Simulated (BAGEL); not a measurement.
**C2H6Be (BeMe2) at PBE0/6-311+G(d,p) (density fitting with qzvpp-jkfit)**

Aim: the energy change on altering one bond length of C2H6Be (BeMe2) at PBE0/6-311+G** (density fitting with qzvpp-jkfit), from 2 runs. 

The calculation is run with BAGEL 1.2.2.

9 further runs of the same task are left out: 9 set aside as unsound or not needed. Runs told in other sessions of the task aren't counted.

### Step 1. The molecule

The species is C2H6Be (9 atoms), meant as a singlet with charge 0. SMILES: `[CH3][Be][CH3]`. The shape comes from GFN2-xTB, which is rough for such elements, and wasn't checked as a minimum.

Bond lengths: Be1–C2 1.725 Å, Be1–C6 1.726 Å, C2–H3 1.090 Å, C2–H4 1.091 Å, C2–H5 1.091 Å, C6–H7 1.091 Å, C6–H8 1.091 Å, C6–H9 1.091 Å. Some angles: C2–Be1–C6 178.8°, Be1–C2–H3 114.4°, Be1–C2–H4 114.2°, Be1–C2–H5 113.7°, Be1–C6–H7 113.9°, Be1–C6–H8 113.8°, Be1–C6–H9 114.4°, H3–C2–H4 104.5°, H3–C2–H5 104.5°, H4–C2–H5 104.5°.

### Step 2. A single-point energy at PBE0/6-311+G(d,p) (density fitting with qzvpp-jkfit)

input.json

```json
{ "bagel" : [

{
  "title" : "molecule",
  "basis" : "6-311+gss.json",
  "df_basis" : "qzvpp-jkfit",
  "angstrom" : true,
  "geometry" : [
    { "atom" : "Be", "xyz" : [       0.008510,       0.018740,       0.000650 ] },
    { "atom" : "C", "xyz" : [      -0.002660,      -0.011300,       1.725210 ] },
    { "atom" : "H", "xyz" : [      -0.430930,       0.877970,       2.187650 ] },
    { "atom" : "H", "xyz" : [       0.985420,      -0.104880,       2.177250 ] },
    { "atom" : "H", "xyz" : [      -0.573860,      -0.840100,       2.144860 ] },
    { "atom" : "C", "xyz" : [       0.004860,       0.017210,      -1.725380 ] },
    { "atom" : "H", "xyz" : [      -0.992910,       0.014990,      -2.165590 ] },
    { "atom" : "H", "xyz" : [       0.500080,      -0.848640,      -2.166390 ] },
    { "atom" : "H", "xyz" : [       0.501490,       0.876000,      -2.178250 ] }
  ]
},

{ "title" : "ks", "xc_func" : "pbe0" },

{ "title" : "print", "file" : "orbitals.molden", "orbitals" : true }

]}
```

The basis set 6-311+G** is read from a file made from the Basis Set Exchange's data (not shown).

Launch:

```console
BAGEL_NUM_THREADS=1 BAGEL input.json > input.out
```

The log of the run:

```text
* using 1 threads per process

  ===============================================================
  ===============================================================

  *** Geometry ***

  { "atom" : "Be", "xyz" : [      0.016082,      0.035413,      0.001228 ] },
  { "atom" : "C", "xyz" : [     -0.005027,     -0.021354,      3.260174 ] },
  { "atom" : "H", "xyz" : [     -0.814340,      1.659123,      4.134059 ] },
  { "atom" : "H", "xyz" : [      1.862174,     -0.198194,      4.114406 ] },
  { "atom" : "H", "xyz" : [     -1.084438,     -1.587559,      4.053198 ] },
  { "atom" : "C", "xyz" : [      0.009184,      0.032522,     -3.260496 ] },
  { "atom" : "H", "xyz" : [     -1.876328,      0.028327,     -4.092372 ] },
  { "atom" : "H", "xyz" : [      0.945014,     -1.603697,     -4.093884 ] },
  { "atom" : "H", "xyz" : [      0.947679,      1.655400,     -4.116296 ] },

  Number of auxiliary basis functions:      309

  Since a DF basis is specified, we compute 2- and 3-index integrals:
    o Being stored without compression. Storage requirement is 0.026 GB

  Number of basis functions:      102
  Number of electrons      :       22

    * METHOD: MOLECULE                             0.10

  *** Kohn-Sham DFT ***

    * Removing 15316 points whose weight is below 1.00e-10
    * Grid points: 118838

  === Nuclear Repulsion ===
    50.6555361719

       - DIIS with orbital gradients will be used.

  === KS iteration (pbe0 / 6-311+gss.json) ===
      0        -68.57083677          0.18755269           0.29
      1        -75.88570069          0.12635941           0.29
      2        -84.74345916          0.15599296           0.28
      3        -93.75852725          0.04703767           0.29
      4        -94.20285031          0.03179047           0.29
      5        -94.38076027          0.01765195           0.28
      6        -94.46371798          0.00243225           0.29
      7        -94.46526913          0.00017467           0.28
      8        -94.46527988          0.00003655           0.28
      9        -94.46528009          0.00002305           0.29
     10        -94.46528022          0.00000092           0.28
     11        -94.46528022          0.00000023           0.28
     12        -94.46528022          0.00000003           0.28
     13        -94.46528022          0.00000001           0.29
     14        -94.46528022          0.00000000           0.28
    * SCF iteration converged.

    * Permanent dipole moment:
           (   -0.004369,    -0.008576,    -0.001381) a.u.

    * METHOD: KS                                   4.88

    * METHOD: PRINT                                0.02

  ===============================================================
```

It took 5.4 s on 1 thread of Arm Neoverse V2, shared host; peak memory 0.53 GiB.

### Step 3. The distorted shape at the same level

input.json

```json
{ "bagel" : [

{
  "title" : "molecule",
  "basis" : "6-311+gss.json",
  "df_basis" : "qzvpp-jkfit",
  "angstrom" : "true",
  "geometry" : [
    { "atom" : "Be", "xyz" : [       0.014095,       0.033760,      -0.861643 ] },
    { "atom" : "C", "xyz" : [      -0.002660,      -0.011300,       1.725210 ] },
    { "atom" : "H", "xyz" : [      -0.430930,       0.877970,       2.187650 ] },
    { "atom" : "H", "xyz" : [       0.985420,      -0.104880,       2.177250 ] },
    { "atom" : "H", "xyz" : [      -0.573860,      -0.840100,       2.144860 ] },
    { "atom" : "C", "xyz" : [       0.010445,       0.032230,      -2.587673 ] },
    { "atom" : "H", "xyz" : [      -0.987325,       0.030010,      -3.027883 ] },
    { "atom" : "H", "xyz" : [       0.505665,      -0.833620,      -3.028683 ] },
    { "atom" : "H", "xyz" : [       0.507075,       0.891020,      -3.040543 ] }
  ]
},

{ "title" : "ks", "xc_func" : "pbe0" },

{ "title" : "print", "file" : "orbitals.molden", "orbitals" : "true" }

]}
```

The basis set 6-311+G** is read from a file made from the Basis Set Exchange's data (not shown).

Launch:

```console
BAGEL_NUM_THREADS=1 BAGEL input.json > input.out
```

The log of the run:

```text
* using 1 threads per process

  ===============================================================
  ===============================================================

  *** Geometry ***

  { "atom" : "Be", "xyz" : [      0.026636,      0.063797,     -1.628269 ] },
  { "atom" : "C", "xyz" : [     -0.005027,     -0.021354,      3.260174 ] },
  { "atom" : "H", "xyz" : [     -0.814340,      1.659123,      4.134059 ] },
  { "atom" : "H", "xyz" : [      1.862174,     -0.198194,      4.114406 ] },
  { "atom" : "H", "xyz" : [     -1.084438,     -1.587559,      4.053198 ] },
  { "atom" : "C", "xyz" : [      0.019738,      0.060906,     -4.889993 ] },
  { "atom" : "H", "xyz" : [     -1.865774,      0.056711,     -5.721870 ] },
  { "atom" : "H", "xyz" : [      0.955568,     -1.575313,     -5.723381 ] },
  { "atom" : "H", "xyz" : [      0.958233,      1.683784,     -5.745794 ] },

  Number of auxiliary basis functions:      309

  Since a DF basis is specified, we compute 2- and 3-index integrals:
    o Being stored without compression. Storage requirement is 0.026 GB

  Number of basis functions:      102
  Number of electrons      :       22

    * METHOD: MOLECULE                             0.10

  *** Kohn-Sham DFT ***

    * Removing 14301 points whose weight is below 1.00e-10
    * Grid points: 119853

  === Nuclear Repulsion ===
    45.4468324213

       - DIIS with orbital gradients will be used.

  === KS iteration (pbe0 / 6-311+gss.json) ===
      0        -68.10205998          0.18356594           0.29
      1        -77.48357895          0.11061336           0.29
      2        -84.40425534          0.15311041           0.29
      3        -93.11052778          0.06098205           0.29
      4        -93.92120438          0.04046754           0.29
      5        -94.10375941          0.03063980           0.29
      6        -94.32741892          0.01332767           0.30
      7        -94.37337901          0.00264918           0.30
      8        -94.37536716          0.00016481           0.30
      9        -94.37537617          0.00005674           0.29
     10        -94.37537714          0.00000906           0.30
     11        -94.37537717          0.00000115           0.29
     12        -94.37537717          0.00000062           0.30
     13        -94.37537717          0.00000004           0.29
     14        -94.37537717          0.00000001           0.30
     15        -94.37537717          0.00000001           0.29
    * SCF iteration converged.

    * Permanent dipole moment:
           (   -0.006114,    -0.014689,     0.656405) a.u.

    * METHOD: KS                                   5.30

    * METHOD: PRINT                                0.02

  ===============================================================
```

Run time: 5.7 s. Hardware: 1 thread of Arm Neoverse V2, shared host; peak memory 0.53 GiB.

### Step 4. Outcome

At PBE0/6-311+G** (density fitting with qzvpp-jkfit):

```
                                                          quantity         value
                                         first shape: total energy  -94.46528 Eh
                                        first shape: dipole moment        0.02 D
                                          first shape: HOMO energy      -8.15 eV
                                          first shape: LUMO energy      -0.19 eV
                                        first shape: HOMO–LUMO gap       7.96 eV
                                     distorted shape: total energy  -94.37538 Eh
                                    distorted shape: dipole moment        1.67 D
                                      distorted shape: HOMO energy      -6.67 eV
                                      distorted shape: LUMO energy      -0.89 eV
                                    distorted shape: HOMO–LUMO gap       5.78 eV
energy change with the Be1–C2 bond stretched from 1.725 to 2.587 Å      2.446 eV
```

**Reading.** With the Be1–C2 bond stretched from 1.725 to 2.587 Å the energy rises by 2.45 eV (56 kcal/mol). The first shape isn't relaxed at this level, so the change isn't measured from a minimum.
